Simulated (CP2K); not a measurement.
# CH5FOSi (SMILES FCO[SiH3]): levels of theory compared

We compute a comparison of 3 runs (AM1, GFN2-xTB, GFN1-xTB) of CH5FOSi. 

The calculation is run with CP2K 2026.2.

3 further runs of the same task are left out: 1 that didn't finish, 2 set aside as unsound or not needed.

**1. Starting point**

CH5FOSi has 9 atoms, charge 0, and is taken as a singlet. As SMILES, `FCO[SiH3]`. The shape is that of a GFN2-xTB optimisation. This is one conformer, not always the lowest.

Bond lengths: F1–C2 1.372 Å, C2–O3 1.352 Å, O3–Si4 1.641 Å, C2–H5 1.099 Å, C2–H6 1.101 Å, Si4–H7 1.466 Å, Si4–H8 1.452 Å, Si4–H9 1.460 Å. Some angles: F1–C2–O3 111.6°, C2–O3–Si4 128.6°, F1–C2–H5 106.6°, F1–C2–H6 105.8°, O3–C2–H5 109.6°, O3–C2–H6 112.3°, O3–Si4–H7 109.7°, O3–Si4–H8 97.6°, O3–Si4–H9 110.9°, H5–C2–H6 110.7°.

**2. A single-point energy at AM1 (run 1)**

Input file molecule.xyz:

```xyz
9

F     -1.493640     0.827610     0.921320
C     -0.581680     1.209970    -0.029110
O     -0.082090     0.145150    -0.696610
Si     0.627550    -1.203530    -0.086810
H     -1.114750     1.867320    -0.729780
H      0.199100     1.768040     0.511480
H      1.815850    -0.829390     0.686330
H      0.927170    -1.850950    -1.351740
H     -0.297520    -1.934230     0.774930
```

Input file mol.inp:

```
&GLOBAL
    PROJECT mol
    RUN_TYPE ENERGY
    PRINT_LEVEL MEDIUM
&END GLOBAL

&FORCE_EVAL
    METHOD QUICKSTEP
    &DFT
        CHARGE 0
        MULTIPLICITY 1
        &QS
            METHOD AM1
            EPS_DEFAULT 1.0E-12
            &SE
                &COULOMB
                    CUTOFF [angstrom] 50
                    RC_RANGE [angstrom] 0
                &END COULOMB
                &EXCHANGE
                    CUTOFF [angstrom] 50
                    RC_RANGE [angstrom] 0
                &END EXCHANGE
            &END SE
        &END QS
        &POISSON
            PERIODIC NONE
            POISSON_SOLVER ANALYTIC
        &END POISSON
        &SCF
            SCF_GUESS ATOMIC
            EPS_SCF 1.0E-06
            MAX_SCF 80
            ADDED_MOS 2
            MAX_DIIS 2
            &DIAGONALIZATION
                ALGORITHM STANDARD
            &END DIAGONALIZATION
            &MIXING
                METHOD DIRECT_P_MIXING
                ALPHA 0.4
            &END MIXING
        &END SCF
        &PRINT
            &MOMENTS
                PERIODIC F
                REFERENCE COM
                MAX_MOMENT 1
            &END MOMENTS
            &MO ON
                ENERGIES T
                OCCUPATION_NUMBERS T
                NDIGITS 6
                &EACH
                    QS_SCF 0
                &END EACH
                ADD_LAST NUMERIC
            &END MO
            &HIRSHFELD OFF
            &END HIRSHFELD
        &END PRINT
    &END DFT
    &SUBSYS
        &CELL
            ABC [angstrom] 13.3 13.8 12.3
            PERIODIC NONE
        &END CELL
        &TOPOLOGY
            COORD_FILE_NAME molecule.xyz
            COORD_FILE_FORMAT XYZ
            &CENTER_COORDINATES
            &END CENTER_COORDINATES
        &END TOPOLOGY
    &END SUBSYS
&END FORCE_EVAL
```

On the command line:

```sh
$ OMP_NUM_THREADS=1 cp2k.psmp -i mol.inp -o mol.out
```

What it wrote:

```text
CP2K| version string:                                       CP2K version 2026.2
[...]
 GLOBAL| Method name                                                        CP2K
[...]
 GLOBAL| Run type                                                         ENERGY
[...]
                             - Atoms:                                          9
[...]
                             - Spherical basis functions:                     21
[...]
 Number of electrons:                                                         26
[...]
     1 P_Mix/Diag. 0.40E+00    0.0     0.70077913       -34.5541816630 -3.46E+01
[...]
    18 DIIS/Diag.  0.19E-06    0.0     0.00000024       -39.9383418925 -2.45E-12
  *** SCF run converged in    18 steps ***
  Core-core repulsion energy [eV]:                           1725.08003451614218
  Core Hamiltonian energy [eV]:                             -1768.88112015411184
  Two-electron integral energy [eV]:                        -2085.95293238914064
  Electronic energy [eV]:                                   -2811.85758634868262
  Total energy [eV]:                                        -1086.77755183254021
  Atomic reference energy [eV]:                              1081.99915231675664
  Heat of formation [kcal/mol]:                              -110.19251932418332
[...]
 SE_DIPOLE| Moment [Debye]         -1.04578946      -0.27067816      -0.12641031
 SE_DIPOLE| Derivative [a.u.]       0.00000000       0.00000000       0.00000000
 ENERGY| Total FORCE_EVAL ( QS ) energy [hartree]            -39.938341892549232
[...]
```

Wall time 0.42 s (1 thread of Arm Neoverse N1, shared host); peak memory 0.13 GiB.

**3. Energy and forces at GFN2-xTB (run 2)**

Input file run.py:

```python
import numpy as np
from ase import Atoms
from ase.calculators.cp2k import CP2K

atoms = Atoms(['F', 'C', 'O', 'Si', 'H', 'H', 'H', 'H', 'H'],
              positions=[(-1.493640, 0.827610, 0.921320),
                         (-0.581680, 1.209970, -0.029110),
                         (-0.082090, 0.145150, -0.696610),
                         (0.627550, -1.203530, -0.086810),
                         (-1.114750, 1.867320, -0.729780),
                         (0.199100, 1.768040, 0.511480),
                         (1.815850, -0.829390, 0.686330),
                         (0.927170, -1.850950, -1.351740),
                         (-0.297520, -1.934230, 0.774930)])
atoms.set_cell([11.3, 11.8, 10.3])
atoms.center()
cp2k_input = """
&FORCE_EVAL
    METHOD QS
    &DFT
        &QS
            METHOD XTB
            EPS_DEFAULT 1.0E-10
            &XTB
                GFN_TYPE TBLITE
                &TBLITE
                    METHOD GFN2
                &END TBLITE
                CHECK_ATOMIC_CHARGES F
            &END XTB
        &END QS
        &POISSON
            PERIODIC NONE
            POISSON_SOLVER ANALYTIC
        &END POISSON
        &SCF
            SCF_GUESS ATOMIC
            EPS_SCF 1.0E-06
            MAX_SCF 150
            ADDED_MOS 4
            &DIAGONALIZATION
                ALGORITHM STANDARD
            &END DIAGONALIZATION
            &MIXING
                METHOD DIRECT_P_MIXING
                ALPHA 0.4
            &END MIXING
        &END SCF
        &PRINT
            &MOMENTS
                PERIODIC F
                REFERENCE COM
                MAX_MOMENT 1
            &END MOMENTS
            &MO ON
                ENERGIES T
                OCCUPATION_NUMBERS T
                NDIGITS 6
                &EACH
                    QS_SCF 0
                &END EACH
                ADD_LAST NUMERIC
            &END MO
            &HIRSHFELD OFF
            &END HIRSHFELD
        &END PRINT
    &END DFT
    &SUBSYS
    &END SUBSYS
&END FORCE_EVAL
"""
cp2k = CP2K(command="cp2k.psmp -s", label="gas", inp=cp2k_input, basis_set=None, basis_set_file=None, potential_file=None, pseudo_potential=None, xc=None, cutoff=None, max_scf=None, charge=None, uks=False,
            force_eval_method=None, print_level="LOW", poisson_solver=None, stress_tensor=False)
atoms.calc = cp2k
print("E / eV:", round(atoms.get_potential_energy(), 6))
forces = atoms.get_forces()
print(np.array2string(forces, precision=5, suppress_small=True))
print("largest force / (eV/A): %.4f" % np.linalg.norm(forces, axis=1).max())
```

On the command line:

```sh
$ OMP_NUM_THREADS=1 python run.py
```

What it wrote:

```text
E / eV: -415.580356
[[-0.00474  0.00111  0.00636]
 [ 0.00326  0.01055 -0.00973]
 [-0.0034   0.00619 -0.00411]
 [ 0.00339 -0.00938  0.00775]
 [ 0.0004  -0.00852  0.00669]
 [-0.00005 -0.00029 -0.00111]
 [-0.00161 -0.00061  0.00113]
 [ 0.00182 -0.00133 -0.00272]
 [ 0.00095  0.00229 -0.00425]]
largest force / (eV/A): 0.0147
```

gas.out:

```text
CP2K| version string:                                       CP2K version 2026.2
 CP2K| Input file name                                                   gas.inp

[... 16 lines left out ...]
 *** WARNING in qs_kind_types.F:2330 :: Information provided in the input ***
[... 11 lines left out ...]
 *** WARNING in qs_kind_types.F:2330 :: Information provided in the input ***
[... 79 lines left out ...]
  Repulsive potential energy:                                   0.09120734040036
[... 4 lines left out ...]
  Electronic entropic energy:                                  -0.00000000000000
[... 5 lines left out ...]
 TB_DIPOLE| Dipole type                                             non-periodic
[... 3 lines left out ...]
 TB_DIPOLE| Derivative [a.u.]       0.00000000       0.00000000       0.00000000
[... 39 lines left out ...]
 -------------------------------------------------------------------------------
```

It took 1.4 s on 1 thread of Arm Neoverse N1, shared host; peak memory 0.14 GiB.

**4. Energy and forces at GFN1-xTB (run 3)**

molecule.xyz is that of step 2.

Input file run.py:

```python
import numpy as np
from ase.io import read
from ase.calculators.cp2k import CP2K

atoms = read("molecule.xyz")
atoms.set_cell([11.3, 11.8, 10.3])
atoms.center()
cp2k_input = """
&FORCE_EVAL
   METHOD Quickstep
   &DFT
      &QS
         METHOD XTB
         EPS_DEFAULT 1.0E-10
         &XTB
            GFN_TYPE TBLITE
            &TBLITE
               METHOD GFN1
            &END TBLITE
            CHECK_ATOMIC_CHARGES F
         &END XTB
      &END QS
      &POISSON
         PERIODIC NONE
         POISSON_SOLVER ANALYTIC
      &END POISSON
      &SCF
         SCF_GUESS ATOMIC
         EPS_SCF 1.0E-07
         MAX_SCF 150
         ADDED_MOS 4
         &DIAGONALIZATION
            ALGORITHM STANDARD
         &END DIAGONALIZATION
         &MIXING
            METHOD DIRECT_P_MIXING
            ALPHA 0.4
         &END MIXING
         &SMEAR ON
            METHOD FERMI_DIRAC
            ELECTRONIC_TEMPERATURE [K] 300
         &END SMEAR
      &END SCF
      &PRINT
         &MOMENTS
            PERIODIC F
            REFERENCE COM
            MAX_MOMENT 1
         &END MOMENTS
         &MO ON
            ENERGIES T
            OCCUPATION_NUMBERS T
            NDIGITS 6
            &EACH
               QS_SCF 0
            &END EACH
            ADD_LAST NUMERIC
         &END MO
         &HIRSHFELD OFF
         &END HIRSHFELD
      &END PRINT
   &END DFT
   &SUBSYS
   &END SUBSYS
&END FORCE_EVAL
"""
calc = CP2K(command="cp2k.psmp -s", label="qs", inp=cp2k_input, basis_set=None, basis_set_file=None, potential_file=None, pseudo_potential=None, xc=None, cutoff=None, max_scf=None, charge=None, uks=False,
            force_eval_method=None, print_level="LOW", poisson_solver=None, stress_tensor=False)
atoms.calc = calc
print("E / eV:", round(atoms.get_potential_energy(), 6))
forces = atoms.get_forces()
print(np.array2string(forces, precision=5, suppress_small=True))
print("largest force / (eV/A): %.4f" % np.linalg.norm(forces, axis=1).max())
```

On the command line:

```sh
$ OMP_NUM_THREADS=1 python run.py
```

What it wrote:

```text
E / eV: -451.568318
[[ 0.13286 -0.12393 -0.10465]
 [-0.56628  1.33227  0.05069]
 [ 0.50052 -0.92148  0.53765]
 [ 0.09084 -0.30083 -0.35257]
 [-0.15564  0.1488   0.02425]
 [-0.02509  0.03494 -0.01085]
 [-0.20335 -0.10633 -0.17868]
 [ 0.06004 -0.14251  0.23962]
 [ 0.1661   0.07908 -0.20547]]
largest force / (eV/A): 1.4485
```

qs.out:

```text
CP2K| version string:                                       CP2K version 2026.2
 CP2K| Input file name                                                    qs.inp

[... 16 lines left out ...]
 *** WARNING in qs_kind_types.F:2330 :: Information provided in the input ***
[... 11 lines left out ...]
 *** WARNING in qs_kind_types.F:2330 :: Information provided in the input ***
[... 79 lines left out ...]
  Repulsive potential energy:                                   0.09239683248994
[... 4 lines left out ...]
  Electronic entropic energy:                                  -0.00000000000000
[... 5 lines left out ...]
 TB_DIPOLE| Dipole type                                             non-periodic
[... 3 lines left out ...]
 TB_DIPOLE| Derivative [a.u.]       0.00000000       0.00000000       0.00000000
[... 39 lines left out ...]
 -------------------------------------------------------------------------------
```

It took 1.3 s on 1 thread of Arm Neoverse N1, shared host; peak memory 0.14 GiB.

**5. All runs side by side**

| run | level | task | iteration cap | energy (Eh) | dipole moment (D) | HOMO energy (eV) | LUMO energy (eV) | wall time |
| --- | --- | --- | --- | --- | --- | --- | --- | --- |
| 1 | AM1 | energy | 80 | -39.938342 | 1.09 | -10.95 | 0.76 | 0.42 s |
| 2 | GFN2-xTB | gradient | 150 | -15.272298 | 1.64 | -11.61 | -5.10 | 1.4 s |
| 3 | GFN1-xTB | gradient | 150 | -16.594831 | 1.48 | -12.52 | -5.27 | 1.3 s |

**6. Summary of results**

| quantity | value |
| --- | --- |
| run 3: total energy | -16.59483 Eh |
| run 3: dipole moment (from atomic charges alone) | 1.48 D |
| run 3: HOMO energy | -12.52 eV |
| run 3: LUMO energy | -5.27 eV |
| run 3: HOMO–LUMO gap | 7.25 eV |

**Reading.** The dipole moment (its size) runs from 1.09 D (AM1) to 1.64 D (GFN2-xTB). Some of these are taken from atomic charges alone. The HOMO–LUMO gap runs from 6.52 eV (GFN2-xTB) to 11.71 eV (AM1). Force-field and semi-empirical energies have zeros of their own, so their totals don't compare. All runs together took 3.1 s, the longest 1.4 s.
